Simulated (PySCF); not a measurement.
# VCl₃: structure of the singlet

Computed with PySCF 2.14.0. Level: B3LYP, basis V def2-SVP, Cl def2-SVP, no relativity, density fitting.

## 1. Where the work starts

4 atoms, charge 0, spin multiplicity 1.

Bond lengths: V1–Cl2 2.330 Å, V1–Cl3 2.330 Å, V1–Cl4 2.330 Å. Angles: Cl2–V1–Cl3 88.0°, Cl2–V1–Cl4 88.0°, Cl3–V1–Cl4 176.0°.

```xyz
4
charge 0 multiplicity 1
V     0.0000    0.0000    0.0000
Cl    0.0000    0.0000    2.3300
Cl    2.3286    0.0000    0.0813
Cl   -2.3286    0.0000    0.0813
```

## 2. The SCF at the typed geometry

One driver script runs all steps and calls PySCF; scf.py shows how it sets up the SCF of each step. The optimiser is the driver's own. After this first run the driver tries any further starts and a stability analysis.

Contents of scf.py:

```python
from pyscf import gto, scf, dft
mol = gto.M(atom='''
V      0.000000     0.000000     0.000000
Cl     0.000000     0.000000     2.330000
Cl     2.328600     0.000000     0.081300
Cl    -2.328600     0.000000     0.081300''',
    basis={'V': 'def2-SVP', 'Cl': 'def2-SVP'},
    charge=0, spin=0)
mf = dft.RKS(mol, xc='B3LYP')
mf.grids.atom_grid = (50, 194)
aux = {'V': 'def2-universal-JKFIT', 'Cl': 'def2-universal-JKFIT'}
mf = mf.density_fit(auxbasis=aux)
mf.conv_tol = 1e-08
mf.diis_space = 10
mf.max_cycle = 60
mf.init_guess = 'minao'
mf.verbose = 4
mf.kernel()
```

The run is started by

```bash
$ OMP_NUM_THREADS=2 python axn.py task.json out
```

What wall time should one allow on 2 threads of Intel Xeon at 2.50GHz (Skylake/Cascade Lake), shared host?

About 19 s, with a peak of 0.4 GiB.
